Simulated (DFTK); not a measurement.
DyAgB4F16 in DFTK: the effect of Hubbard term

The system is DyAgB4F16.

```
Dy Ag B F
1.0
     4.40715   -4.20865   -0.01927
     4.40715    4.20865   -0.01927
    -2.30596    0.00000    9.28144
Dy Ag B F
1 1 4 16
Direct
  0.82032 0.17968 0.50000
  0.17541 0.82459 0.00000
  0.68068 0.73803 0.67445
  0.26197 0.31932 0.32555
  0.29619 0.24230 0.78678
  0.75770 0.70381 0.21322
  0.78102 0.52238 0.61480
  0.45977 0.71508 0.66662
  0.80195 0.81504 0.80749
  0.71880 0.88438 0.57308
  0.18496 0.19805 0.19251
  0.11562 0.28119 0.42692
  0.47762 0.21898 0.38520
  0.28492 0.54023 0.33338
  0.23948 0.45868 0.84290
  0.46466 0.23186 0.70542
  0.08694 0.14990 0.68309
  0.33847 0.10605 0.89047
  0.85010 0.91306 0.31691
  0.89395 0.66153 0.10953
  0.54132 0.76052 0.15710
  0.76814 0.53534 0.29458
```

The cell was built by a generator and needn't be a form met in nature.

Alike in all runs:

```yaml
Program: DFTK 0.8.2
Task: projected density of states
Functional: PBE
Potentials_or_basis: dojo.nc.sr.pbe.v0_4_1.standard.upf (PBE) for Ag, B, F; PseudoDojo 0.4 nc-sr-04-3plus (PBE, 4f in the core) for Dy
Cutoff: 1143 eV
k_mesh: 1 × 1 × 1
Occupations: fermi-dirac, width 0.05 eV
Spin: no spin polarisation
Start_of_the_occupations: half filled (the program's default)
Valence_electrons: Ag 19, B 3, Dy 11, F 7
SCF_tolerance_on_the_density: 1e-06
Symmetries_used: no
Gaussian_width_for_the_DOS: 0.15 eV
```

```tsv
Hubbard term	gap on the mesh (eV)	largest force (eV/Å)
Ag d U = 0 eV	4.30	0.17
Ag d U = 1.5 eV	4.95	0.18
Ag d U = 3 eV	5.54	0.18
Ag d U = 4.5 eV	?	?
Ag d U = 6 eV	6.21	0.19
Ag d U = 8 eV	6.21	0.20
```

Question: What does the run with Hubbard term Ag d U = 4.5 eV give?

Answer: gap on the mesh 6.01 eV; largest force 0.19 eV/Å.

Worked out: A parabola through the other rows of the gap on the mesh, of slope 0.209 eV per eV there, gives 5.94 eV, against the run's 6.01. A straight line through the other rows of the largest force, of slope 0.00341 eV/Å per eV, gives 0.19 eV/Å, against the run's 0.19.

Caveats: all runs use coarse meshes; the Hubbard orbitals reach further out than in other programs, which can move energies by up to some tens of meV an atom; spin-orbit coupling is left out, which moves the levels of the heavy elements; an odd mesh through Γ misses points on the zone boundary, where band edges often lie; the 4f electrons are frozen in the core as for a trivalent ion, so they carry no moment and show no levels.

Cost: 6 timed runs behind this (inputs of 22 atoms) took 22 to 25 min of wall time each (median 24 min), on 4 threads of Intel Xeon at 2.5 GHz (Skylake/Cascade Lake). Launch command: `julia --threads=4 run.jl`. The hosts were shared, so the times are rough.
